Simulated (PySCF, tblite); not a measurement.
**C4H9AlGeO: geometry, infrared bands and NMR shifts**

Aim: predict the infrared bands and NMR shifts of C4H9AlGeO (`[GeH3][O][AlH][C@@H]1C=CC1`).

Programs: tblite 0.8.0 and PySCF 2.14.0, with density-fitted response routines of our own. Each step states its level of theory. These are calculated values for one molecule in the gas phase, unless marked as measured. Atoms count from 0, in the outputs and in this text.

## (1) The molecule as given

16 atoms, charge 0, multiplicity 1; geometry from: force field or distance geometry start.

Bonds of the start (Å): Ge0–O1 1.82, O1–Al2 1.83, Al2–C3 1.99, C3–C4 1.44, C4–C5 1.29, C5–C6 1.46, C6–C3 1.49, Ge0–H7 1.54, Ge0–H8 1.55, Ge0–H9 1.56, Al2–H10 1.62, C3–H11 1.12, C4–H12 1.10, C5–H13 1.10, C6–H14 1.12, C6–H15 1.11.

## (2) Relaxing the molecule with GFN2-xTB

The job: settings as JSON, then the geometry in Å.

```
{"job": {"kind": "relax", "xc": "GFN2-xTB", "basis": "xTB"}, "charge": 0, "multiplicity": 1}
Ge     3.425100    -0.424700    -0.587800
O      1.808800    -0.656500    -1.386200
Al     0.587000     0.308100    -0.423800
C     -1.018600    -0.510000     0.427100
C     -2.128100    -0.565300    -0.482200
C     -2.797700     0.365100     0.115300
C     -1.774800     0.559300     1.142600
H      4.552900    -0.611800    -1.623100
H      3.513000     0.990600     0.037300
H      3.612400    -1.439500     0.579800
H      0.580900     1.908500    -0.670200
H     -0.801200    -1.432800     1.027400
H     -2.346000    -1.166100    -1.380900
H     -3.767600     0.841300    -0.073300
H     -2.133000     0.272300     2.165000
H     -1.320700     1.570500     1.121600
```

The run is started by

```bash
$ OMP_NUM_THREADS=1 python probes_run.py task.json out
```

The driver reads the jobs from task.json and runs them one after another.

Log:

```text
step      E/eV     max force
  0    -549.28913    4.149
  1    -549.57864    3.741
  2    -549.79275    1.390
  3    -549.89817    0.868
  4    -549.97152    1.078
  5    -550.02504    0.733
  6    -550.04881    0.404
  7    -550.06443    0.378
  8    -550.07618    0.330
  9    -550.08477    0.262
 10    -550.09243    0.264
 11    -550.10002    0.268
 12    -550.10895    0.287
 13    -550.11928    0.331
 14    -550.13370    0.353
 15    -550.15452    0.392
 16    -550.17892    0.484
 17    -550.20274    0.514
 18    -550.22968    0.470
 19    -550.26422    0.580
 20    -550.30166    0.547
 21    -550.33604    0.404
 22    -550.34244    0.863
 23    -550.36992    0.362
 24    -550.38135    0.229
 25    -550.39581    0.172
 26    -550.40404    0.196
 27    -550.40769    0.131
 28    -550.41056    0.106
 29    -550.41342    0.115
 30    -550.41607    0.117
 31    -550.41815    0.110
 32    -550.41972    0.080
 33    -550.42061    0.067
 34    -550.42126    0.067
 35    -550.42186    0.068
 36    -550.42253    0.067
 37    -550.42341    0.079
 38    -550.42453    0.087
 39    -550.42559    0.094
 40    -550.42632    0.064
 41    -550.42679    0.055
 42    -550.42722    0.065
 43    -550.42780    0.080
 44    -550.42842    0.074
 45    -550.42882    0.037
 46    -550.42901    0.032
 47    -550.42912    0.031
 48    -550.42926    0.041
 49    -550.42943    0.040
 50    -550.42964    0.048
 51    -550.42988    0.055
 52    -550.43017    0.050
 53    -550.43051    0.066
 54    -550.43087    0.061
 55    -550.43117    0.034
 56    -550.43138    0.034
 57    -550.43152    0.034
 58    -550.43165    0.029
 59    -550.43176    0.030
 60    -550.43185    0.027
 61    -550.43191    0.020
 62    -550.43195    0.016
 63    -550.43199    0.014
 64    -550.43202    0.013
 65    -550.43204    0.012
 66    -550.43206    0.011
 67    -550.43208    0.011
 68    -550.43211    0.016
 69    -550.43213    0.013
 70    -550.43214    0.007
```

Hardware: 1 thread of Arm Neoverse N1, shared host.

Along the way: (not every step is listed)

```csv
step,energy from step 0 (eV),largest force (eV/Å)
0,0.0000,4.1494
1,-0.2895,3.7405
2,-0.5036,1.3901
3,-0.6090,0.8678
4,-0.6824,1.0777
5,-0.7359,0.7329
6,-0.7597,0.4043
7,-0.7753,0.3781
8,-0.7871,0.3296
13,-0.8302,0.3312
18,-0.9406,0.4697
23,-1.0808,0.3625
28,-1.1214,0.1058
33,-1.1315,0.0673
38,-1.1354,0.0866
43,-1.1387,0.0799
48,-1.1401,0.0415
53,-1.1414,0.0661
58,-1.1425,0.0291
63,-1.1429,0.0136
65,-1.1429,0.0117
66,-1.1429,0.0114
67,-1.1430,0.0114
68,-1.1430,0.0155
69,-1.1430,0.0127
70,-1.1430,0.0067
```

Close pairs (by a distance rule), those that changed most:

```csv
bond,before (Å),after (Å),change (Å)
O1–Al2,1.830,1.668,-0.162
Al2–H10,1.619,1.532,-0.087
C3–C6,1.492,1.567,+0.075
Ge0–O1,1.818,1.749,-0.069
C3–C4,1.436,1.503,+0.067
Ge0–H9,1.558,1.500,-0.059
Ge0–H8,1.550,1.499,-0.050
Ge0–H7,1.542,1.500,-0.043
```

The final coordinates are the input of the step that follows.

## (3) Vibrational analysis with GFN2-xTB

The job: settings as JSON, then the geometry in Å.

```
{"job": {"kind": "ir", "xc": "GFN2-xTB", "basis": "xTB"}, "charge": 0, "multiplicity": 1}
Ge     3.761601    -0.396378    -0.457824
O      2.055167    -0.014444    -0.457632
Al     0.440712     0.403177    -0.473379
C     -1.070462    -0.561962     0.411026
C     -2.234382    -0.581069    -0.539246
C     -2.900645     0.391236     0.082404
C     -1.889322     0.535254     1.173468
H      4.138042    -0.686704    -1.880257
H      4.469261     0.810590     0.080961
H      3.928279    -1.593936     0.429399
H      0.101297     1.690021    -1.232663
H     -0.918067    -1.490890     0.973028
H     -2.434507    -1.178854    -1.413213
H     -3.819411     0.918683    -0.105776
H     -2.225597     0.245133     2.167359
H     -1.409567     1.519083     1.230934
```

Log:

```text
mode    cm-1     km/mol
  1      10.7      0.04
  2      13.6      0.02
  3      33.6      0.18
  4      87.4      0.34
  5     124.3      0.41
  6     142.4      1.08
  7     179.1     11.62
  8     312.9     21.84
  9     382.2     28.87
 10     435.5     90.57
 11     586.7     18.49
 12     589.6    111.82
 13     591.5    120.10
 14     633.8    105.69
 15     740.7    449.98
 16     749.8    253.02
 17     801.2    175.72
 18     802.6    172.87
 19     805.3      2.98
 20     861.6      2.84
 21     898.9     20.86
 22     923.5    311.43
 23     953.0      2.54
 24     965.8      8.33
 25    1025.3      5.79
 26    1027.3      2.55
 27    1074.5     22.45
 28    1136.7      6.79
 29    1166.8      7.55
 30    1181.0      3.71
 31    1254.8      2.76
 32    1439.9      0.85
 33    1636.7      3.02
 34    1828.8    231.58
 35    1936.2     68.80
 36    2024.3    490.58
 37    2026.3    491.33
 38    2879.6     34.99
 39    2896.4     47.81
 40    2990.7     38.90
 41    3079.2     43.54
 42    3105.4     76.14
```

Hardware: 1 thread of Arm Neoverse N1, shared host.

Which atoms move in the most intense modes:

```csv
cm⁻¹,km/mol,atoms
741,450.0,H13 35 %
750,253.0,"H9 21 %, H8 19 %, H7 19 %, H13 18 %"
801,175.7,"H9 58 %, H8 23 %, H7 18 %"
803,172.9,"H7 48 %, H8 42 %"
924,311.4,"O1 67 %, Al2 21 %"
1829,231.6,H10 96 %
2024,490.6,"H7 56 %, H9 41 %"
2026,491.3,"H8 65 %, H9 24 %"
```

## (4) NMR shieldings: PBE0/pcSseg-1

Same as in step 3 but for these lines:

```diff
@@ -1,2 +1,2 @@
-{"job": {"kind": "ir", "xc": "GFN2-xTB", "basis": "xTB"}, "charge": 0, "multiplicity": 1}
+{"job": {"kind": "nmr", "xc": "PBE0", "basis": "pcSseg-1"}, "charge": 0, "multiplicity": 1}
 Ge     3.761601    -0.396378    -0.457824
```

Method: GIAO PBE0/pcSseg-1 NMR shielding, non-relativistic, gas phase.

Log:

```text
coarse grid: 61920 points
cycle   1  E = -2551.3809607119  dE =  1.972e-01  |g| = 1.255e+00  |ddm| = 3.800e+00
cycle   2  E = -2550.8578503470  dE =  5.231e-01  |g| = 2.004e+00  |ddm| = 2.039e+00
cycle   3  E = -2551.5582123500  dE = -7.004e-01  |g| = 3.894e-01  |ddm| = 1.619e+00
cycle   4  E = -2551.5843112995  dE = -2.610e-02  |g| = 9.078e-02  |ddm| = 2.976e-01
cycle   5  E = -2551.5853962644  dE = -1.085e-03  |g| = 1.748e-02  |ddm| = 7.517e-02
cycle   6  E = -2551.5854619313  dE = -6.567e-05  |g| = 7.157e-03  |ddm| = 2.152e-02
cycle   7  E = -2551.5854721440  dE = -1.021e-05  |g| = 9.010e-04  |ddm| = 5.909e-03
cycle   8  E = -2551.5854722997  dE = -1.557e-07  |g| = 2.796e-04  |ddm| = 1.039e-03
final grid: 129320 points
cycle   9  E = -2551.5855143258  dE = -1.195e-08  |g| = 3.851e-04  |ddm| = 1.446e-03
cycle  10  E = -2551.5855142678  dE =  5.797e-08  |g| = 6.215e-04  |ddm| = 7.993e-04
cycle  11  E = -2551.5855143609  dE = -9.308e-08  |g| = 6.445e-05  |ddm| = 4.974e-04
cycle  12  E = -2551.5855143618  dE = -9.331e-10  |g| = 7.552e-06  |ddm| = 5.822e-05
converged SCF energy = -2551.5855143618

GIAO shielding tensors (ppm)
atom      isotropic    diamagn.    paramagn.     s11        s22        s33       span
  0 Ge    1416.793    2754.228   -1337.436   1308.943   1309.603   1631.832    322.888
  1 O      288.833     406.207    -117.374    237.807    267.596    361.095    123.288
  2 Al     390.898     797.049    -406.151    355.355    366.349    450.991     95.636
  3 C      151.408     247.031     -95.623    131.966    153.419    168.839     36.873
  4 C       40.064     253.429    -213.365    -65.138     39.434    145.896    211.034
  5 C       45.601     257.233    -211.633    -56.625     47.492    145.936    202.561
  6 C      155.040     250.012     -94.972    139.502    153.841    171.776     32.274
  7 H       26.499      27.686      -1.187     19.587     22.557     37.353     17.766
  8 H       26.495      27.770      -1.275     19.538     22.619     37.328     17.790
  9 H       26.465      28.279      -1.815     19.402     22.813     37.180     17.778
 10 H       27.798      30.568      -2.769     23.636     26.421     33.338      9.703
 11 H       29.157      31.492      -2.334     25.587     27.838     34.047      8.460
 12 H       25.380      31.550      -6.169     23.766     25.674     26.702      2.935
 13 H       25.569      31.558      -5.989     23.994     24.673     28.040      4.046
 14 H       28.735      29.567      -0.831     25.755     26.293     34.158      8.403
 15 H       29.230      30.841      -1.611     25.286     29.241     33.165      7.879
```

Wall time 61 s (1 thread of Arm Neoverse N1, shared host); peak memory 1 GiB.

Shifts follow as δ = σ(reference) − σ, with reference shieldings (ppm) from runs at the same level and on the same kind of geometry: 1H TMS 31.72, 13C TMS 186.9, 17O H2O 336.1, 73Ge GeMe4 1331, 27Al AlH4- 490.0. The references are single molecules in the gas phase, so shifts against H2O, NH3, PH3, H3PO4 or CFCl3 are not on the usual liquid scales and can be off by tens of ppm. Shifts against hydride references such as AlH4− lie on their own scale. Atoms listed in one row are averaged.

```csv
atoms,environment,σ (ppm),δ (ppm)
C4,alkene CH,40.1,146.9
C5,alkene CH,45.6,141.3
C3,allylic sp3 CH bonded to Al,151.4,35.5
C6,allylic sp3 CH2,155.0,31.9
H12,hydrogen on an alkene CH,25.38,6.34
H13,hydrogen on an alkene CH,25.57,6.15
"H7, H8, H9",hydrogen on a germanium bonded to O,26.49,5.23
H10,"hydrogen on an aluminium bonded to C, O",27.80,3.92
H14,hydrogen on an allylic sp3 CH2,28.74,2.98
H11,hydrogen on an allylic sp3 CH bonded to Al,29.16,2.56
H15,hydrogen on an allylic sp3 CH2,29.23,2.49
Ge0,"germanium bonded to O, 3 H",1417,-86
O1,"oxygen bonded to Al, Ge",288.8,47.2
Al2,"aluminium bonded to C, O, H",390.9,99.1
```

The run also stored atomic charges by several schemes (e):

```csv
atoms,Mulliken,IAO,Hirshfeld,ESP fit
Ge0,0.60,0.76,0.40,0.45
O1,-0.94,-0.87,-0.41,-0.63
Al2,1.04,0.99,0.55,1.01
C3,-0.58,-0.46,-0.17,-0.60
C4,-0.07,-0.15,-0.06,0.03
C5,-0.16,-0.17,-0.06,-0.38
C6,-0.13,-0.25,-0.08,0.14
```

Mayer bond orders: Ge0–O1 0.75, O1–Al2 0.94, Al2–C3 0.77, C3–C4 1.00, C4–C5 1.75, C5–C6 1.05, C6–C3 0.99.

Ring of atoms C3, C4, C5, C6: NICS(0) 0.1, NICS(1) -2.8, NICS(1)zz -1.8 ppm (means of both faces).

## (5) Summary of results

```
                                                              quantity                                         value
                             strongest single infrared mode (GFN2-xTB)                         2026 cm⁻¹, 491 km/mol
                                          zero-point energy (GFN2-xTB)                                 66.2 kcal/mol
                                13C shifts against TMS (PBE0/pcSseg-1)                  146.9, 141.3, 35.5, 31.9 ppm
1H shifts against TMS (PBE0/pcSseg-1, means over atoms taken as alike)  6.34, 6.15, 5.23, 3.92, 2.98, 2.56, 2.49 ppm
                             73Ge shifts against GeMe4 (PBE0/pcSseg-1)                                       -86 ppm
                                17O shifts against H2O (PBE0/pcSseg-1)                                      47.2 ppm
                             27Al shifts against AlH4- (PBE0/pcSseg-1)                                      99.1 ppm
```

Relaxing lowered the energy by 1.143 eV in 70 steps; the close pair that moved most is O1–Al2, from 1.830 to 1.668 Å. All 42 modes are real, so the xTB geometry is a minimum. Unscaled tight-binding wavenumbers are off by several per cent, some by more. Its intensities can rank the bands wrongly. At PBE0/pcSseg-1: The largest span, 323 ppm, is at Ge0, where the paramagnetic term is -1337 ppm. Spin-orbit coupling is left out, which matters for shieldings and couplings at and beside the heavy atoms.
